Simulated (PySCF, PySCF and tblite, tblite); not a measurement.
# C4H7FO2Si: a path driven as ring inversion, and NMR exchange

How fast is ring inversion in C4H7FO2Si (`FC1=CO[SiH2]OCC1`), and when do the exchanging lines merge?

Programs: PySCF 2.14.0 with density-fitted response routines of our own, and tblite 0.8.0. All values are computed, except where a source is named. Atoms count from 0 throughout.

## Step 1: The starting structure

15 atoms, charge 0, multiplicity 1; geometry from: force field or distance geometry start.

Bonds of the start (Å): C1–C2 1.34, C1–C7 1.49, C2–H8 1.08, C2–O3 1.37, C6–C7 1.53, C6–H11 1.10, C6–H12 1.11, C7–H13 1.11, C7–H14 1.10, F0–C1 1.35, O3–Si4 1.67, O5–C6 1.42, Si4–H10 1.49, Si4–H9 1.48, Si4–O5 1.65.

## Step 2: GFN2-xTB relaxation, start minimum

Job settings and geometry (Å):

```
{"job": {"xc": "GFN2-xTB", "basis": "xTB", "kind": "relax"}, "charge": 0, "multiplicity": 1}
F     -1.877700     1.590500     1.363200
C     -1.002100     1.012500     0.518000
C     -0.003400     1.778200     0.044400
O      1.009300     1.471900    -0.828600
Si     1.632900    -0.069500    -0.983900
O      1.254600    -0.977200     0.343600
C     -0.079500    -1.358400     0.641100
C     -1.209000    -0.429300     0.190200
H      0.051500     2.831200     0.298300
H      3.100700    -0.001300    -1.150000
H      1.026500    -0.716200    -2.182600
H     -0.249300    -2.366900     0.231500
H     -0.138400    -1.468600     1.745400
H     -1.365200    -0.525200    -0.899500
H     -2.155300    -0.763700     0.646900
```

Run with:

```sh
OMP_NUM_THREADS=1 python ens_run.py task.json out
```

The driver reads the study from task.json and runs its stages one after another.

What it wrote:

```text
step      E/eV     max force
  0    -729.39152    1.813
  1    -729.47467    0.918
  2    -729.52148    0.523
  3    -729.54561    0.361
  4    -729.55955    0.358
  5    -729.57101    0.330
  6    -729.58636    0.335
  7    -729.59868    0.281
  8    -729.60777    0.254
  9    -729.61442    0.209
 10    -729.62036    0.185
 11    -729.62541    0.181
 12    -729.62969    0.167
 13    -729.63376    0.169
 14    -729.63810    0.178
 15    -729.64257    0.176
 16    -729.64675    0.162
 17    -729.65040    0.171
 18    -729.65369    0.158
 19    -729.65687    0.132
 20    -729.66008    0.147
 21    -729.66335    0.175
 22    -729.66632    0.169
 23    -729.66852    0.132
 24    -729.67012    0.095
 25    -729.67152    0.086
 26    -729.67268    0.095
 27    -729.67346    0.068
 28    -729.67395    0.049
 29    -729.67434    0.060
 30    -729.67472    0.058
 31    -729.67504    0.050
 32    -729.67528    0.040
 33    -729.67550    0.035
 34    -729.67574    0.039
 35    -729.67597    0.047
 36    -729.67612    0.034
 37    -729.67620    0.024
 38    -729.67627    0.029
 39    -729.67635    0.027
 40    -729.67642    0.021
 41    -729.67646    0.013
 42    -729.67647    0.008
 43    -729.67648    0.010
 44    -729.67650    0.009
 45    -729.67651    0.006
 46    -729.67651    0.006
 47    -729.67652    0.006
 48    -729.67652    0.007
 49    -729.67653    0.005
 50    -729.67653    0.004
 51    -729.67653    0.004
 52    -729.67654    0.005
 53    -729.67654    0.007
 54    -729.67654    0.005
 55    -729.67655    0.005
 56    -729.67655    0.004
 57    -729.67655    0.004
 58    -729.67655    0.004
 59    -729.67655    0.004
 60    -729.67656    0.003
 61    -729.67656    0.004
 62    -729.67656    0.004
 63    -729.67656    0.004
 64    -729.67656    0.004
 65    -729.67656    0.003
```

The energy fell by 0.285 eV, and the atoms moved 0.19 Å (root mean square).

## Step 3: Relaxed scan, ring torsion 3 driven

Job settings and geometry (Å):

```
{"job": {"xc": "GFN2-xTB", "basis": "xTB", "coordinate": [["t", [3, 4, 5, 6], 1.0]], "kind": "drive"}, "charge": 0, "multiplicity": 1}
F     -1.788648     1.527213     1.442640
C     -0.940326     0.989596     0.523712
C     -0.010147     1.780645     0.003515
O      0.892429     1.392675    -0.914167
Si     1.587193    -0.090422    -1.073091
O      1.140150    -1.108988     0.100369
C     -0.108725    -1.381857     0.671280
C     -1.216135    -0.445009     0.189773
H      0.065391     2.821081     0.293258
H      3.002609     0.038085    -0.789144
H      1.208743    -0.515516    -2.417558
H     -0.374126    -2.418712     0.428897
H      0.007305    -1.297575     1.758293
H     -1.310611    -0.548866    -0.894901
H     -2.159515    -0.734362     0.655213
```

What it wrote:

```text
point  coordinate     E/eV
  0     29.600     -729.67016
  1     14.900     -729.66089
  2      0.000     -729.65691
  3    -14.800     -729.66123
  4    -29.600     -729.66653
  5    -44.200     -729.66276
```

The highest point is number 2, 0.3 kcal/mol above the first.

## Step 4: Relaxed scan, ring torsion 5 driven

Job settings and geometry (Å):

```
{"job": {"xc": "GFN2-xTB", "basis": "xTB", "coordinate": [["t", [5, 6, 7, 1], 1.0]], "kind": "drive"}, "charge": 0, "multiplicity": 1}
F     -1.837424     1.628167     1.364765
C     -0.975750     0.999449     0.513833
C     -0.028504     1.752687    -0.033504
O      0.912110     1.336859    -0.895359
Si     1.663499    -0.108043    -1.076867
O      0.790985    -1.364099    -0.537579
C     -0.108659    -1.389477     0.535632
C     -1.295291    -0.448931     0.308541
H      0.023997     2.810239     0.197406
H      2.912022     0.003887    -0.324644
H      1.750950    -0.319574    -2.505925
H     -0.472652    -2.419604     0.608314
H      0.404999    -1.132478     1.469175
H     -1.648218    -0.604121    -0.715940
H     -2.101435    -0.711919     0.995403
```

What it wrote:

```text
point  coordinate     E/eV
  0    -63.200     -729.63330
  1    -49.100     -729.65986
  2    -35.700     -729.61016
  3    -22.100     -729.53888
  4     -8.100     -729.47671
  5      6.000     -729.45244
  6     20.100     -729.47442
  7     34.000     -729.52740
  8     47.700     -729.58847
  9     61.300     -729.64006
```

The highest point is number 5, 4.2 kcal/mol above the first.

## Step 5: Relaxed scan, ring torsion 4 driven

Job settings and geometry (Å):

```
{"job": {"xc": "GFN2-xTB", "basis": "xTB", "coordinate": [["t", [4, 5, 6, 7], 1.0]], "kind": "drive"}, "charge": 0, "multiplicity": 1}
F     -2.184921     1.704855     0.628290
C     -1.047986     1.018871     0.306823
C     -0.176024     1.668459    -0.456125
O      0.997292     1.216980    -0.920316
Si     1.886287    -0.130403    -0.647086
O      1.001007    -1.335286    -0.014481
C     -0.397172    -1.420208     0.019161
C     -1.009182    -0.346703     0.921147
H     -0.408133     2.674348    -0.787266
H      2.905683     0.116202     0.360189
H      2.338158    -0.426403    -1.998494
H     -0.811763    -1.341694    -0.991777
H     -0.636765    -2.410533     0.420329
H     -2.036586    -0.623831     1.166828
H     -0.433785    -0.318765     1.852429
```

What it wrote:

```text
point  coordinate     E/eV
  0    -52.000     -729.66477
  1    -37.200     -729.66210
  2    -22.400     -729.66480
  3     -7.700     -729.67109
  4      7.000     -729.67555
```

The highest point is number 1, 0.1 kcal/mol above the first.

## Step 6: Nudged elastic band, leg 1

Job settings and geometry (Å):

```
{"job": {"xc": "GFN2-xTB", "basis": "xTB", "kind": "neb"}, "charge": 0, "multiplicity": 1}
F     -1.788648     1.527213     1.442640
C     -0.940326     0.989596     0.523712
C     -0.010147     1.780645     0.003515
O      0.892429     1.392675    -0.914167
Si     1.587193    -0.090422    -1.073091
O      1.140150    -1.108988     0.100369
C     -0.108725    -1.381857     0.671280
C     -1.216135    -0.445009     0.189773
H      0.065391     2.821081     0.293258
H      3.002609     0.038085    -0.789144
H      1.208743    -0.515516    -2.417558
H     -0.374126    -2.418712     0.428897
H      0.007305    -1.297575     1.758293
H     -1.310611    -0.548866    -0.894901
H     -2.159515    -0.734362     0.655213
```

What it wrote:

```text
image   E - E0 / eV
  0       0.0000
  1       0.0673
  2       0.1916
  3       0.2204
  4       0.1350
  5       0.0412
  6       0.0081
```

The highest point is number 3, 5.1 kcal/mol above the first.

## Step 7: Saddle search, leg 1

Job settings and geometry (Å):

```
{"job": {"xc": "GFN2-xTB", "basis": "xTB", "kind": "saddle"}, "charge": 0, "multiplicity": 1}
F     -1.740358     1.802298     1.245093
C     -0.919399     1.042803     0.457369
C     -0.070738     1.733139    -0.293504
O      0.821519     1.233516    -1.171452
Si     1.779658    -0.066161    -0.880833
O      1.134362    -0.945681     0.320160
C     -0.167770    -1.458546     0.347908
C     -1.276078    -0.410179     0.583195
H     -0.066344     2.814614    -0.221471
H      3.042674     0.290849    -0.266614
H      1.789971    -0.716940    -2.182337
H     -0.363165    -1.992641    -0.588301
H     -0.188750    -2.188915     1.163136
H     -2.102840    -0.611243    -0.107155
H     -1.672743    -0.526913     1.594805
```

What it wrote:

```text
step      E/eV     max force
  0    -729.45619   0.0251
  1    -729.45233   0.0734
  2    -729.45475   0.0270
  3    -729.45318   0.0226
  4    -729.45268   0.0258
  5    -729.45272   0.0017
lowest wavenumbers (cm-1): -154.6 74.9 177.4 235.2 273.7 342.4
```

Point group C1; 1 imaginary mode, 155i cm⁻¹, carried by C7, C6, H13, H14. Steps downhill from it reached both ends.

## Step 8: Nudged elastic band, leg 2

Job settings and geometry (Å):

```
{"job": {"xc": "GFN2-xTB", "basis": "xTB", "kind": "neb"}, "charge": 0, "multiplicity": 1}
F     -2.184921     1.704855     0.628290
C     -1.047986     1.018871     0.306823
C     -0.176024     1.668459    -0.456125
O      0.997292     1.216980    -0.920316
Si     1.886287    -0.130403    -0.647086
O      1.001007    -1.335286    -0.014481
C     -0.397172    -1.420208     0.019161
C     -1.009182    -0.346703     0.921147
H     -0.408133     2.674348    -0.787266
H      2.905683     0.116202     0.360189
H      2.338158    -0.426403    -1.998494
H     -0.811763    -1.341694    -0.991777
H     -0.636765    -2.410533     0.420329
H     -2.036586    -0.623831     1.166828
H     -0.433785    -0.318765     1.852429
```

What it wrote:

```text
image   E - E0 / eV
  0       0.0000
  1       0.0057
  2       0.0096
  3       0.0077
  4       0.0024
  5      -0.0025
  6      -0.0082
```

The highest point is number 2, 0.2 kcal/mol above the first.

## Step 9: Saddle search, leg 2

Job settings and geometry (Å):

```
{"job": {"xc": "GFN2-xTB", "basis": "xTB", "kind": "saddle"}, "charge": 0, "multiplicity": 1}
F     -2.223819     1.643206     0.551894
C     -1.040529     1.012931     0.286584
C     -0.168580     1.686335    -0.454877
O      1.045118     1.273988    -0.843445
Si     1.873535    -0.122223    -0.617408
O      0.913517    -1.387274    -0.298184
C     -0.451989    -1.447530     0.004638
C     -0.939059    -0.335112     0.934650
H     -0.420398     2.675971    -0.818000
H      2.780839     0.068512     0.510913
H      2.481137    -0.349208    -1.916641
H     -1.033851    -1.423671    -0.924649
H     -0.610866    -2.416861     0.493039
H     -1.936157    -0.601881     1.293656
H     -0.268896    -0.277183     1.797829
```

What it wrote:

```text
step      E/eV     max force
  0    -729.65887   0.0549
  1    -729.66276   0.0835
  2    -729.66297   0.0210
  3    -729.66300   0.0033
lowest wavenumbers (cm-1): -52.9 52.8 186.7 252.6 277.4 321.1
```

Point group C1; 1 imaginary mode, 53i cm⁻¹, carried by O5, C7. Steps downhill from it reached both ends.

## Step 10: Shieldings, start: PBE0/pcSseg-1

Job settings and geometry (Å):

```
{"job": {"kind": "nmr", "xc": "PBE0", "basis": "pcSseg-1", "pop": false}, "charge": 0, "multiplicity": 1}
F     -1.788648     1.527213     1.442640
C     -0.940326     0.989596     0.523712
C     -0.010147     1.780645     0.003515
O      0.892429     1.392675    -0.914167
Si     1.587193    -0.090422    -1.073091
O      1.140150    -1.108988     0.100369
C     -0.108725    -1.381857     0.671280
C     -1.216135    -0.445009     0.189773
H      0.065391     2.821081     0.293258
H      3.002609     0.038085    -0.789144
H      1.208743    -0.515516    -2.417558
H     -0.374126    -2.418712     0.428897
H      0.007305    -1.297575     1.758293
H     -1.310611    -0.548866    -0.894901
H     -2.159515    -0.734362     0.655213
```

What it wrote:

```text
coarse grid: 13568 points
cycle   1  E = -695.6203012455  dE =  1.376e+00  |g| = 9.154e-01  |ddm| = 3.582e+00
cycle   2  E = -695.4228060358  dE =  1.975e-01  |g| = 1.391e+00  |ddm| = 1.750e+00
cycle   3  E = -695.7587574435  dE = -3.360e-01  |g| = 1.297e-01  |ddm| = 1.213e+00
cycle   4  E = -695.7614283409  dE = -2.671e-03  |g| = 7.510e-02  |ddm| = 1.782e-01
cycle   5  E = -695.7626323182  dE = -1.204e-03  |g| = 1.761e-02  |ddm| = 7.163e-02
cycle   6  E = -695.7626937921  dE = -6.147e-05  |g| = 5.372e-03  |ddm| = 1.684e-02
cycle   7  E = -695.7626990863  dE = -5.294e-06  |g| = 1.399e-03  |ddm| = 4.374e-03
final grid: 128384 points
cycle   8  E = -695.8374087655  dE = -2.694e-05  |g| = 1.204e-02  |ddm| = 2.246e-02
cycle   9  E = -695.8373748494  dE =  3.392e-05  |g| = 1.825e-02  |ddm| = 1.945e-02
cycle  10  E = -695.8374345978  dE = -5.975e-05  |g| = 1.399e-03  |ddm| = 1.273e-02
cycle  11  E = -695.8374350324  dE = -4.346e-07  |g| = 3.733e-04  |ddm| = 1.380e-03
cycle  12  E = -695.8374350573  dE = -2.494e-08  |g| = 1.567e-04  |ddm| = 4.105e-04
cycle  13  E = -695.8374350621  dE = -4.820e-09  |g| = 3.033e-05  |ddm| = 1.412e-04
cycle  14  E = -695.8374350623  dE = -1.571e-10  |g| = 1.151e-05  |ddm| = 3.280e-05
converged SCF energy = -695.8374350623

GIAO shielding tensors (ppm)
atom      isotropic    diamagn.    paramagn.     s11        s22        s33       span
  0 F      326.370     473.738    -147.368    284.142    330.149    364.819     80.677
  1 C       26.782     254.789    -228.007    -53.200     58.369     75.178    128.378
  2 C       48.696     250.010    -201.314    -38.090     78.549    105.630    143.719
  3 O      256.816     398.416    -141.600    188.055    250.076    332.317    144.262
  4 Si     386.009     880.614    -494.605    363.620    395.677    398.730     35.110
  5 O      276.470     396.852    -120.382    227.753    254.524    347.133    119.381
  6 C      119.627     241.638    -122.011     97.171    107.553    154.158     56.987
  7 C      149.445     253.996    -104.551    130.971    156.872    160.491     29.520
  8 H       24.625      28.903      -4.278     21.938     24.961     26.977      5.040
  9 H       26.899      29.141      -2.242     23.109     24.351     33.238     10.129
 10 H       26.323      29.721      -3.399     23.483     23.801     31.683      8.200
 11 H       27.381      28.540      -1.159     22.578     26.936     32.629     10.051
 12 H       27.265      29.196      -1.931     22.747     26.713     32.335      9.587
 13 H       28.273      32.305      -4.032     26.253     26.871     31.696      5.442
 14 H       29.415      30.148      -0.733     24.952     28.210     35.081     10.129
```

Wall time 35 s (1 thread of Intel Xeon Platinum 8488C, shared host); peak memory 0.83 GiB.

Key values: HOMO -6.59 eV, LUMO 0.41 eV; dipole 1.60 D.

## Step 11: Shieldings, saddle of leg 1: PBE0/pcSseg-1

Job settings and geometry (Å):

```
{"job": {"kind": "nmr", "xc": "PBE0", "basis": "pcSseg-1", "pop": false}, "charge": 0, "multiplicity": 1}
F     -1.702886     1.790628     1.295260
C     -0.908563     1.040756     0.473030
C     -0.065785     1.734891    -0.280997
O      0.798018     1.233252    -1.185863
Si     1.765265    -0.061902    -0.903812
O      1.133346    -0.948922     0.296982
C     -0.164594    -1.464313     0.379370
C     -1.283560    -0.411343     0.550500
H     -0.038121     2.814158    -0.187605
H      3.025492     0.293646    -0.280854
H      1.784961    -0.681917    -2.219467
H     -0.367177    -2.065896    -0.513650
H     -0.166354    -2.135026     1.244766
H     -2.061482    -0.596430    -0.198197
H     -1.748561    -0.541582     1.530537
```

What it wrote:

```text
coarse grid: 13568 points
cycle   1  E = -695.6130245626  dE =  1.352e+00  |g| = 9.186e-01  |ddm| = 3.597e+00
cycle   2  E = -695.4161172351  dE =  1.969e-01  |g| = 1.393e+00  |ddm| = 1.840e+00
cycle   3  E = -695.7536603265  dE = -3.375e-01  |g| = 1.188e-01  |ddm| = 1.275e+00
cycle   4  E = -695.7557434930  dE = -2.083e-03  |g| = 7.297e-02  |ddm| = 1.652e-01
cycle   5  E = -695.7568942809  dE = -1.151e-03  |g| = 1.672e-02  |ddm| = 6.945e-02
cycle   6  E = -695.7569487000  dE = -5.442e-05  |g| = 5.444e-03  |ddm| = 1.655e-02
cycle   7  E = -695.7569541468  dE = -5.447e-06  |g| = 1.349e-03  |ddm| = 4.519e-03
final grid: 128384 points
cycle   8  E = -695.8308275762  dE = -2.588e-05  |g| = 1.173e-02  |ddm| = 2.531e-02
cycle   9  E = -695.8307967911  dE =  3.079e-05  |g| = 1.755e-02  |ddm| = 1.985e-02
cycle  10  E = -695.8308524741  dE = -5.568e-05  |g| = 1.376e-03  |ddm| = 1.281e-02
cycle  11  E = -695.8308528908  dE = -4.166e-07  |g| = 3.490e-04  |ddm| = 1.340e-03
cycle  12  E = -695.8308529124  dE = -2.159e-08  |g| = 1.608e-04  |ddm| = 4.099e-04
cycle  13  E = -695.8308529175  dE = -5.153e-09  |g| = 3.194e-05  |ddm| = 1.485e-04
cycle  14  E = -695.8308529177  dE = -1.787e-10  |g| = 1.162e-05  |ddm| = 3.446e-05
converged SCF energy = -695.8308529177

GIAO shielding tensors (ppm)
atom      isotropic    diamagn.    paramagn.     s11        s22        s33       span
  0 F      316.872     474.156    -157.284    266.000    318.938    365.678     99.678
  1 C       29.922     253.177    -223.255    -46.152     62.668     73.249    119.401
  2 C       50.228     249.723    -199.494    -34.231     81.653    103.263    137.493
  3 O      255.127     398.320    -143.193    208.958    257.920    298.502     89.543
  4 Si     377.244     881.388    -504.144    350.929    382.588    398.217     47.288
  5 O      277.898     397.074    -119.176    218.091    254.026    361.577    143.486
  6 C      126.520     241.072    -114.552     97.205    115.195    167.161     69.955
  7 C      151.795     250.916     -99.121    121.150    163.595    170.641     49.491
  8 H       24.621      28.757      -4.137     21.579     24.967     27.316      5.738
  9 H       27.003      29.537      -2.534     23.219     24.592     33.199      9.979
 10 H       26.775      29.711      -2.936     23.317     24.460     32.548      9.230
 11 H       27.516      29.582      -2.066     22.634     27.398     32.515      9.881
 12 H       27.165      28.389      -1.224     21.915     26.973     32.608     10.693
 13 H       28.369      29.848      -1.479     24.379     27.170     33.558      9.178
 14 H       28.829      29.953      -1.124     24.058     28.903     33.525      9.467
```

It took 32 s on 1 thread of Intel Xeon Platinum 8488C, shared host; peak memory 0.84 GiB.

This run: HOMO -6.64 eV, LUMO 0.57 eV; dipole 1.93 D.

(Continued in part 2 of 2.)
